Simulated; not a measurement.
# A two-dimensional sheet of TeWSe of the 1T type: a line through a two-coordinate scan, part 2 of 2

Aim: follow the energy of a two-dimensional sheet of TeWSe of the 1T type (3 atoms in the cell) along one coordinate, lattice constant a of the sheet (both vectors scaled alike), with the other held at thickness: height of Se2 above Te3, all heights scaled alike = 3.393 Å.

DFT PBE+D3(BJ), scalar-relativistic, plane waves, PAW. The steps go on from the part before.

### Step 6. Point (3.341 Å, 3.393 Å)

input.yaml reads:

```yaml
crystal:
  lattice:
    - [3.341, 0.0, 0.0]
    - [-1.6705, 2.893390874, 0.0]
    - [0.0, 0.0, 32.0]
  atoms:
    - { symbol: W, position: [0.0, 0.0, 0.5030311486] }
    - { symbol: Se, position: [0.3333333333, 0.6666666667, 0.5513359832] }
    - { symbol: Te, position: [0.6666666667, 0.3333333333, 0.4453047332] }
  periodic: [true, true, false]
basis:
  ecutwfc: 420
kpoints:
  mp_grid: { grid: [12, 12, 1] }
hamiltonian:
  xc: pbe
  dispersion: d3bj
scf:
  occupations: { method: gaussian, width: 0.01 }
output:
  forces: true
  stress: true
  eigenvalues: true
```

Started as:

```console
> dft run input.yaml --threads 1 --pin off --max-ram 3072MiB --backend cpu --events-out ev --progress --plain --runs-dir out
```

The program printed:

```text
[... 35 lines left out ...]
SCF 1 converged in 7 iterations: F = -22835.005566 eV  dr2 = 2.60e-8
SCF converged after 7 iterations
Free energy (F): -22835.005566 eV
Harris-Foulkes:  -22835.005566 eV  (|F-HF|=1.89e-8)
Internal energy: -22835.005479 eV  (E = F + TS)
E sigma→0 (E₀):  -22835.005522 eV
Entropy (-TS):   -0.000088 eV (-0.029 meV/atom)
Fermi energy:    -3.983982 eV
--- Per-component energies (eV) ---
  E_band       = -1537.379391
  E_kinetic    = 757.030201
  E_local      = -128248.425205  (includes V_loc(G=0)·N_el)
  E_nonlocal   = -903.508762
  E_hartree    = 63794.935424
  E_xc         = -498.039874
  E_vxc        = -444.645050  (∫ρ·V_xc dr)
  E_paw        = -15137.417080  (= ΣΔE_a)
  E_vpaw       = -287.713941  (= ΣTr[D̂ρ^β])
  E_aug_tail   = -0.000837  (compensation charges beyond the density's cutoff)
  E_ewald      = 57401.564889
  E_disp       = -1.144236  (pairwise vdW)
  E_smearing   = -0.000088  (= −TS)
  E_closure    = -0.000000  (closes the sum)
  Σ components = -22835.005566   (vs F -22835.005566, Δ=0.00e0)
--- Forces (eV/Å), atoms counted from 1 ---
  atom   1  W     -0.00000000     0.00000000     0.01967857
  atom   2  Se     0.00000000    -0.00000000     1.79431800
  atom   3  Te    -0.00000000     0.00000000    -1.81402679
  max |Σ_I F_I| component: 3.02e-5 eV/Å
--- 2D stress c σ (N/m, compression-positive) ---
        5.228880      -0.000000       0.000000
        0.000000       5.228880       0.000000
        0.000000       0.000000       0.000000
  P = ½ c Tr σ = 5.2289 N/m
--- Band table (eV; the first three rows and the last of 19) ---
  k-point 0: bands = ["-78.6587", "-52.4746", "-52.4746", "-52.4428", "-52.4428", "-52.4257", "-42.9449", "-42.9410", "-42.9410", "-41.7425", "-41.7425", "-41.6586", "-41.6586", "-41.6549", "-19.4616", "-17.8624", "-11.1320", "-7.7780", "-7.7780", "-7.5583", "-5.1583", "-5.0009", "-5.0009", "-3.2293", "-3.2293", "-0.9964 (-0.9971°)", "-0.2153", "0.0572"]
  k-point 1: bands = ["-78.6581", "-52.4746", "-52.4744", "-52.4428", "-52.4428", "-52.4255", "-42.9593", "-42.9445", "-42.9397", "-41.7424", "-41.7403", "-41.6585", "-41.6582", "-41.6527", "-19.3574", "-17.7916", "-10.9924", "-8.3465", "-7.7255", "-7.1203", "-5.5023", "-5.2273", "-5.1147", "-3.3931", "-3.0422", "-0.8438 (-0.8446°)", "-0.6718", "-0.1187"]
  k-point 2: bands = ["-78.6566", "-52.4746", "-52.4737", "-52.4431", "-52.4429", "-52.4252", "-42.9951", "-42.9540", "-42.9396", "-41.7421", "-41.7344", "-41.6575", "-41.6572", "-41.6472", "-19.0654", "-17.5771", "-10.5964", "-8.9923", "-7.6278", "-7.0623", "-6.4772", "-5.5871", "-5.2407", "-3.5330", "-2.8146", "-1.5692 (-1.5692°)", "-0.4063", "-0.3749"]
  k-point 18: bands = ["-78.6491", "-52.4727", "-52.4719", "-52.4444", "-52.4433", "-52.4236", "-43.0958", "-43.0685", "-42.9400", "-41.7281", "-41.7167", "-41.6558", "-41.6441", "-41.6249", "-17.5977", "-15.4529", "-10.3847", "-10.0456", "-9.9961", "-8.3863", "-8.0578", "-7.8376", "-3.9924", "-3.5343", "-3.5185", "-1.0182", "-0.5647", "0.0255"]
  ° read free of the cell's end (the report's vacuum.weakly_bound_levels)
```

Wall time 13 s (1 thread of Arm Neoverse V2, shared host); peak memory 0.52 GiB.

Read from this run: work function 4.24 eV (top face), 3.73 eV (bottom face); gap on the mesh 0.02 eV, too small against the smearing to count.

### Step 7. Point (3.397 Å, 3.393 Å)

Edit input.yaml of step 6 so:

```diff
@@ -2,4 +2,4 @@
   lattice:
-    - [3.341, 0.0, 0.0]
-    - [-1.6705, 2.893390874, 0.0]
+    - [3.397, 0.0, 0.0]
+    - [-1.6985, 2.9418882966, 0.0]
     - [0.0, 0.0, 32.0]
```

Started as:

```console
> dft run input.yaml --threads 1 --pin off --max-ram 3072MiB --backend cpu --events-out ev --progress --plain --runs-dir out
```

The program printed:

```text
Warning: RAYON_NUM_THREADS=1 ignored (pool sized by the plan → 1); use --threads N
Engine: dft, aarch64-unknown-linux-gnu
Pseudopotentials: kind: paw
Pseudopotential: W, paw, valence charge 14, recommended cutoff 420 eV (normal), W.paw
Pseudopotential: Se, paw, valence charge 16, recommended cutoff 420 eV (normal), Se.paw
Pseudopotential: Te, paw, valence charge 16, recommended cutoff 420 eV (normal), Te.paw
Functional definition: PBE
  parameter kappa = 0.804
  parameter beta = 0.06672455060314922
  exchange = pbe_x(kappa = kappa, mu = beta*pi^2/3)
  correlation = pbe_c(beta = beta)
Crystal: 3 atoms, lattice volume = 319.795 Å³
Basis set: ecut = 420 eV, 6287 PW (Γ), exchange–correlation on 48×48×432 points (8 copies of the dense FFT grid, shifted against one another)
Bands: 28, of which v1, the nominal top of the filled ones, is band 23 counted from 1 (22 counted from 0)
Symmetry: 6 space group operations
Space group: P3m1 (ITA 156), of the structure as read, at distance tolerance 6.8e-5 Å
k-points: 19 of 144 (time reversal used)
Non-local potential: W, projectors of the file, l = 0: 3, l = 1: 2, l = 2: 2, l = 3: 1
Non-local potential: Se, projectors of the file, l = 0: 2, l = 1: 2, l = 2: 3, l = 3: 1
Non-local potential: Te, projectors of the file, l = 0: 2, l = 1: 2, l = 2: 2, l = 3: 2
PAW form: soft (Blöchl's): semilocal exchange-correlation on the pseudo side does not see the compensation charge
PAW one-centre angular grid: W, 590 points (default); XC on 64 Gauss nodes
PAW one-centre angular grid: Se, 590 points (default); XC on 64 Gauss nodes
PAW one-centre angular grid: Te, 590 points (default); XC on 64 Gauss nodes
Initial density: superposition of atomic densities (neutral atoms: chi_scale 0, normalization atom), corrected by the library's trained network
Initial wavefunctions: pseudopotential atomic-orbital guess
Functional: x = pbe(κ = 0.804, μ = 0.2195149727645171), c = pbe(β = 0.06672455060314922)
SCF iter   1: F=—  HF=-22835.081327 eV  |F-HF|=—  |Δ(HF+E_count)|=         —  Δρ=1.88e-3  dr2=1.76e-2  ethr=1.77e-3  ⟨swp⟩=16.2  Hψ=4056  notcnv=0
preconditioner: auto → LDOS  [insulator: Δε(μ)=0.340 eV  Ē_g=8.296 eV  σ=0.010 eV  W_gap=0.67  n_scr=20 (ndim 8)  ℏωp=8.8 eV  f_vac=0.769  D(μ)=4.29/eV (n_scr^D=14)  ε∞_Penn≈2.1  β→1.0]
SCF iter   2: F=—  HF=-22835.082015 eV  |F-HF|=—  |Δ(HF+E_count)|=   6.88e-4  Δρ=5.66e-4  dr2=4.25e-3  ethr=3.82e-5  ⟨swp⟩=4.2  Hψ=1454  notcnv=0  defer=18
SCF iter   3: F=—  HF=-22835.081942 eV  |F-HF|=—  |Δ(HF+E_count)|=   7.27e-5  Δρ=4.30e-4  dr2=1.04e-3  ethr=9.24e-6  ⟨swp⟩=4.2  Hψ=1198  notcnv=0  defer=18
SCF iter   4: F=—  HF=-22835.081817 eV  |F-HF|=—  |Δ(HF+E_count)|=   1.25e-4  Δρ=2.01e-4  dr2=3.98e-4  ethr=2.25e-6  ⟨swp⟩=2.8  Hψ=992  notcnv=0  defer=18
SCF iter   5: F=—  HF=-22835.081782 eV  |F-HF|=—  |Δ(HF+E_count)|=   3.54e-5  Δρ=6.50e-5  dr2=5.73e-5  ethr=8.66e-7  ⟨swp⟩=2.7  Hψ=890  notcnv=0  defer=18
SCF iter   6: F=—  HF=-22835.081755 eV  |F-HF|=—  |Δ(HF+E_count)|=   2.71e-5  Δρ=2.31e-5  dr2=9.11e-6  ethr=1.24e-7  ⟨swp⟩=3.6  Hψ=1014  notcnv=0  defer=18
SCF iter   7: F=—  HF=-22835.081756 eV  |F-HF|=—  |Δ(HF+E_count)|=   1.06e-6  Δρ=1.10e-5  dr2=1.15e-6  ethr=1.98e-8  ⟨swp⟩=3.2  Hψ=880  notcnv=0  defer=18
SCF iter   8: F=—  HF=-22835.081756 eV  |F-HF|=—  |Δ(HF+E_count)|=   3.56e-7  Δρ=4.18e-6  dr2=4.98e-7  ethr=2.49e-9  ⟨swp⟩=3.5  Hψ=1047  notcnv=0  defer=18
SCF iter   9: F=—  HF=-22835.081756 eV  |F-HF|=—  |Δ(HF+E_count)|=   9.56e-8  Δρ=2.53e-6  dr2=1.05e-7  ethr=1.08e-9  ⟨swp⟩=2.2  Hψ=624  notcnv=0  defer=18
SCF iter  10: F=-22835.081756 eV  HF=-22835.081756 eV  |F-HF|=3.67e-9  |Δ(HF+E_count)|=   4.83e-8  Δρ=1.01e-6  dr2=2.06e-8  ethr=2.17e-10  ⟨swp⟩=16.5  Hψ=2741  notcnv=0
SCF 1 converged in 10 iterations: F = -22835.081756 eV  dr2 = 2.06e-8
SCF converged after 10 iterations
Free energy (F): -22835.081756 eV
Harris-Foulkes:  -22835.081756 eV  (|F-HF|=3.67e-9)
Internal energy: -22835.081542 eV  (E = F + TS)
E sigma→0 (E₀):  -22835.081649 eV
Entropy (-TS):   -0.000214 eV (-0.071 meV/atom)
Fermi energy:    -3.982221 eV
--- Per-component energies (eV) ---
  E_band       = -1536.229499
  E_kinetic    = 754.217460
  E_local      = -124264.076207  (includes V_loc(G=0)·N_el)
  E_nonlocal   = -903.541130
  E_hartree    = 61804.025888
  E_xc         = -496.906459
  E_vxc        = -443.134372  (∫ρ·V_xc dr)
  E_paw        = -15137.363852  (= ΣΔE_a)
  E_vpaw       = -287.755941  (= ΣTr[D̂ρ^β])
  E_aug_tail   = -0.000822  (compensation charges beyond the density's cutoff)
  E_ewald      = 55409.669768
  E_disp       = -1.106188  (pairwise vdW)
  E_smearing   = -0.000214  (= −TS)
  E_closure    = -0.000000  (closes the sum)
  Σ components = -22835.081756   (vs F -22835.081756, Δ=0.00e0)
--- Forces (eV/Å), atoms counted from 1 ---
  atom   1  W     -0.00000000    -0.00000000     0.02666301
  atom   2  Se     0.00000000    -0.00000000     1.26534932
  atom   3  Te    -0.00000000     0.00000000    -1.29202468
  max |Σ_I F_I| component: 1.24e-5 eV/Å
--- 2D stress c σ (N/m, compression-positive) ---
        2.295187       0.000000       0.000000
        0.000000       2.295187       0.000000
        0.000000       0.000000       0.000000
  P = ½ c Tr σ = 2.2952 N/m
--- Band table (eV; the first three rows and the last of 19) ---
  k-point 0: bands = ["-78.7436", "-52.4668", "-52.4668", "-52.4363", "-52.4363", "-52.4200", "-43.0235", "-43.0235", "-42.9786", "-41.7195", "-41.7195", "-41.6392", "-41.6392", "-41.6297", "-19.2534", "-17.6596", "-10.9361", "-7.7894", "-7.7894", "-7.4144", "-5.0475", "-5.0253", "-5.0253", "-3.4489", "-3.4489", "-1.0079 (-1.0085°)", "-0.2235", "-0.1892"]
  k-point 1: bands = ["-78.7432", "-52.4668", "-52.4666", "-52.4364", "-52.4364", "-52.4199", "-43.0353", "-43.0263", "-42.9774", "-41.7193", "-41.7177", "-41.6390", "-41.6389", "-41.6281", "-19.1575", "-17.5923", "-10.8045", "-8.2856", "-7.7412", "-7.0316", "-5.5115", "-5.2572", "-5.0564", "-3.5517", "-3.2523", "-0.9054 (-0.9056°)", "-0.8121", "-0.3462"]
  k-point 2: bands = ["-78.7420", "-52.4668", "-52.4660", "-52.4366", "-52.4365", "-52.4196", "-43.0663", "-43.0341", "-42.9759", "-41.7189", "-41.7127", "-41.6382", "-41.6381", "-41.6238", "-18.8894", "-17.3888", "-10.4316", "-8.8993", "-7.6499", "-6.9975", "-6.4715", "-5.6239", "-5.1946", "-3.6062", "-3.0060", "-1.7027 (-1.7027°)", "-0.5778", "-0.4197"]
  k-point 18: bands = ["-78.7363", "-52.4652", "-52.4646", "-52.4376", "-52.4367", "-52.4183", "-43.1512", "-43.1284", "-42.9739", "-41.7074", "-41.6974", "-41.6368", "-41.6288", "-41.6055", "-17.5572", "-15.4468", "-10.2337", "-9.8743", "-9.8265", "-8.2732", "-7.9984", "-7.8051", "-3.9445", "-3.6680", "-3.5833", "-1.2379", "-0.7009", "-0.0116"]
  ° read free of the cell's end (the report's vacuum.weakly_bound_levels)
```

Run time: 16 s. Hardware: 1 thread of Arm Neoverse V2, shared host; peak memory 0.52 GiB.

Read from this run: work function 4.24 eV (top face), 3.72 eV (bottom face).

### Step 8. Point (3.508 Å, 3.393 Å)

Edit input.yaml of step 7 so:

```diff
@@ -2,4 +2,4 @@
   lattice:
-    - [3.397, 0.0, 0.0]
-    - [-1.6985, 2.9418882966, 0.0]
+    - [3.508, 0.0, 0.0]
+    - [-1.754, 3.0380171165, 0.0]
     - [0.0, 0.0, 32.0]
```

Started as:

```console
> dft run input.yaml --threads 1 --pin off --max-ram 3072MiB --backend cpu --events-out ev --progress --plain --runs-dir out
```

The program printed:

```text
Warning: RAYON_NUM_THREADS=1 ignored (pool sized by the plan → 1); use --threads N
Engine: dft, aarch64-unknown-linux-gnu
Pseudopotentials: kind: paw
Pseudopotential: W, paw, valence charge 14, recommended cutoff 420 eV (normal), W.paw
Pseudopotential: Se, paw, valence charge 16, recommended cutoff 420 eV (normal), Se.paw
Pseudopotential: Te, paw, valence charge 16, recommended cutoff 420 eV (normal), Te.paw
Functional definition: PBE
  parameter kappa = 0.804
  parameter beta = 0.06672455060314922
  exchange = pbe_x(kappa = kappa, mu = beta*pi^2/3)
  correlation = pbe_c(beta = beta)
Crystal: 3 atoms, lattice volume = 341.036 Å³
Basis set: ecut = 420 eV, 6653 PW (Γ), exchange–correlation on 48×48×432 points (8 copies of the dense FFT grid, shifted against one another)
Bands: 28, of which v1, the nominal top of the filled ones, is band 23 counted from 1 (22 counted from 0)
Symmetry: 6 space group operations
Space group: P3m1 (ITA 156), of the structure as read, at distance tolerance 7.0e-5 Å
k-points: 19 of 144 (time reversal used)
Non-local potential: W, projectors of the file, l = 0: 3, l = 1: 2, l = 2: 2, l = 3: 1
Non-local potential: Se, projectors of the file, l = 0: 2, l = 1: 2, l = 2: 3, l = 3: 1
Non-local potential: Te, projectors of the file, l = 0: 2, l = 1: 2, l = 2: 2, l = 3: 2
PAW form: soft (Blöchl's): semilocal exchange-correlation on the pseudo side does not see the compensation charge
PAW one-centre angular grid: W, 590 points (default); XC on 64 Gauss nodes
PAW one-centre angular grid: Se, 590 points (default); XC on 64 Gauss nodes
PAW one-centre angular grid: Te, 590 points (default); XC on 64 Gauss nodes
Initial density: superposition of atomic densities (neutral atoms: chi_scale 0, normalization atom), corrected by the library's trained network
Initial wavefunctions: pseudopotential atomic-orbital guess
Functional: x = pbe(κ = 0.804, μ = 0.2195149727645171), c = pbe(β = 0.06672455060314922)
SCF iter   1: F=—  HF=-22835.073840 eV  |F-HF|=—  |Δ(HF+E_count)|=         —  Δρ=2.26e-3  dr2=2.50e-2  ethr=1.77e-3  ⟨swp⟩=15.6  Hψ=3927  notcnv=0
preconditioner: auto → LDOS  [insulator: Δε(μ)=0.338 eV  Ē_g=7.913 eV  σ=0.010 eV  W_gap=0.67  n_scr=18 (ndim 8)  ℏωp=8.5 eV  f_vac=0.771  D(μ)=4.29/eV (n_scr^D=14)  ε∞_Penn≈2.2  β→1.0]
SCF iter   2: F=—  HF=-22835.074532 eV  |F-HF|=—  |Δ(HF+E_count)|=   6.92e-4  Δρ=7.23e-4  dr2=4.29e-3  ethr=5.43e-5  ⟨swp⟩=4.2  Hψ=1276  notcnv=0  defer=17
SCF iter   3: F=—  HF=-22835.074473 eV  |F-HF|=—  |Δ(HF+E_count)|=   5.89e-5  Δρ=5.19e-4  dr2=1.92e-3  ethr=9.33e-6  ⟨swp⟩=4.0  Hψ=1227  notcnv=0  defer=17
SCF iter   4: F=—  HF=-22835.074152 eV  |F-HF|=—  |Δ(HF+E_count)|=   3.21e-4  Δρ=1.54e-4  dr2=2.52e-4  ethr=4.17e-6  ⟨swp⟩=3.5  Hψ=1058  notcnv=0  defer=17
SCF iter   5: F=—  HF=-22835.074164 eV  |F-HF|=—  |Δ(HF+E_count)|=   1.12e-5  Δρ=4.80e-5  dr2=2.45e-5  ethr=5.47e-7  ⟨swp⟩=3.3  Hψ=1007  notcnv=0  defer=17
SCF iter   6: F=—  HF=-22835.074237 eV  |F-HF|=—  |Δ(HF+E_count)|=   7.29e-5  Δρ=1.37e-5  dr2=2.49e-6  ethr=5.32e-8  ⟨swp⟩=3.4  Hψ=919  notcnv=0  defer=17
SCF iter   7: F=—  HF=-22835.074238 eV  |F-HF|=—  |Δ(HF+E_count)|=   1.08e-6  Δρ=4.89e-6  dr2=6.51e-7  ethr=5.41e-9  ⟨swp⟩=2.9  Hψ=788  notcnv=0  defer=17
SCF iter   8: F=—  HF=-22835.074238 eV  |F-HF|=—  |Δ(HF+E_count)|=   9.33e-8  Δρ=2.28e-6  dr2=1.25e-7  ethr=1.41e-9  ⟨swp⟩=2.6  Hψ=743  notcnv=0  defer=17
SCF iter   9: F=-22835.074238 eV  HF=-22835.074238 eV  |F-HF|=7.42e-10  |Δ(HF+E_count)|=   6.37e-9  Δρ=1.25e-6  dr2=2.58e-8  ethr=2.17e-10  ⟨swp⟩=15.8  Hψ=2674  notcnv=0
SCF 1 converged in 9 iterations: F = -22835.074238 eV  dr2 = 2.58e-8
SCF converged after 9 iterations
Free energy (F): -22835.074238 eV
Harris-Foulkes:  -22835.074238 eV  (|F-HF|=7.42e-10)
Internal energy: -22835.074023 eV  (E = F + TS)
E sigma→0 (E₀):  -22835.074131 eV
Entropy (-TS):   -0.000214 eV (-0.071 meV/atom)
Fermi energy:    -3.993235 eV
--- Per-component energies (eV) ---
  E_band       = -1534.245721
  E_kinetic    = 749.204775
  E_local      = -116930.718573  (includes V_loc(G=0)·N_el)
  E_nonlocal   = -903.554146
  E_hartree    = 58139.500334
  E_xc         = -494.820648
  E_vxc        = -440.350570  (∫ρ·V_xc dr)
  E_paw        = -15137.284878  (= ΣΔE_a)
  E_vpaw       = -287.841060  (= ΣTr[D̂ρ^β])
  E_aug_tail   = -0.000831  (compensation charges beyond the density's cutoff)
  E_ewald      = 51743.636151
  E_disp       = -1.036207  (pairwise vdW)
  E_smearing   = -0.000214  (= −TS)
  E_closure    = -0.000000  (closes the sum)
  Σ components = -22835.074238   (vs F -22835.074238, Δ=0.00e0)
--- Forces (eV/Å), atoms counted from 1 ---
  atom   1  W      0.00000000    -0.00000000     0.10335231
  atom   2  Se     0.00000000    -0.00000000     0.32801315
  atom   3  Te    -0.00000000     0.00000000    -0.43138440
  max |Σ_I F_I| component: 1.89e-5 eV/Å
--- 2D stress c σ (N/m, compression-positive) ---
       -2.379887       0.000000       0.000000
       -0.000000      -2.379887       0.000000
        0.000000       0.000000       0.000000
  P = ½ c Tr σ = -2.3799 N/m
--- Band table (eV; the first three rows and the last of 19) ---
  k-point 0: bands = ["-78.9044", "-52.4657", "-52.4657", "-52.4387", "-52.4387", "-52.4241", "-43.1757", "-43.1757", "-43.0555", "-41.6732", "-41.6732", "-41.5991", "-41.5991", "-41.5821", "-18.8874", "-17.2884", "-10.5733", "-7.8003", "-7.8003", "-7.1531", "-5.0635", "-5.0635", "-4.8747", "-3.8361", "-3.8361", "-1.0492", "-0.6229", "-0.6229"]
  k-point 1: bands = ["-78.9041", "-52.4657", "-52.4656", "-52.4387", "-52.4387", "-52.4241", "-43.1833", "-43.1776", "-43.0551", "-41.6731", "-41.6720", "-41.5989", "-41.5989", "-41.5811", "-18.8066", "-17.2277", "-10.4564", "-8.1847", "-7.7594", "-6.8540", "-5.5542", "-5.3090", "-4.9645", "-3.8049", "-3.6192", "-1.2344 (-1.2344°)", "-0.8554", "-0.7502"]
  k-point 2: bands = ["-78.9034", "-52.4657", "-52.4652", "-52.4388", "-52.4387", "-52.4239", "-43.2041", "-43.1830", "-43.0541", "-41.6726", "-41.6686", "-41.5985", "-41.5984", "-41.5784", "-18.5819", "-17.0447", "-10.1263", "-8.7287", "-7.6782", "-6.9035", "-6.4299", "-5.6870", "-5.1332", "-3.7192", "-3.3427", "-1.9492", "-0.9434", "-0.4406"]
  k-point 18: bands = ["-78.9000", "-52.4646", "-52.4643", "-52.4395", "-52.4389", "-52.4230", "-43.2627", "-43.2470", "-43.0513", "-41.6648", "-41.6576", "-41.5974", "-41.5938", "-41.5664", "-17.4855", "-15.4210", "-9.9616", "-9.5479", "-9.5203", "-8.0667", "-7.8830", "-7.7247", "-3.9259", "-3.8817", "-3.7002", "-1.6304", "-0.9619", "-0.0885"]
  ° read free of the cell's end (the report's vacuum.weakly_bound_levels)
```

Wall time 16 s (1 thread of Arm Neoverse V2, shared host); peak memory 0.53 GiB.

This gives work function 4.25 eV (top face), 3.74 eV (bottom face).

### Step 9. The line in numbers

This closing draws on all 2 parts.

| lattice constant a of the sheet (both vectors scaled alike) (Å) | step | energy (meV/atom) | slope (meV/atom per Å) | band gap on the k-mesh (eV) |
| --- | --- | --- | --- | --- |
| 3.174 | 3 | 247 | −2047 | 0.29 |
| 3.230 | 4 | 148 | −1501 | 0.18 |
| 3.286 | 5 | 78 | −1030 | 0.09 |
| 3.341 | 6 | 32 | −630 | 0.02 |
| 3.397 | 7 | 7 | −281 | 0.00 |
| 3.453 | – | 0 | 31 | 0.00 |
| 3.508 | 8 | 9 | 301 | 0.00 |

Energies count from the lowest point of the line. Rows without a step come from runs not printed here or follow by symmetry. Slopes come from the forces (and the stress, where the cell changes), not from differences of energies.

**Reading.** Along the line the energy is lowest at 3.453 Å. A fit to energies and slopes at the lowest point and its two neighbours puts the minimum at 3.4469 Å, with a curvature of about 5300 meV/atom per Å². The highest point computed, at 3.174 Å, lies 247 meV/atom above the lowest. The gap on the mesh reads zero on part of the line; semilocal functionals close small gaps early. This is one cut through a surface in two coordinates; the map's lowest point lies off it. The gap on the mesh closes on part of the grid. These runs have no spin-orbit coupling; with Te, W it would split and shift bands.
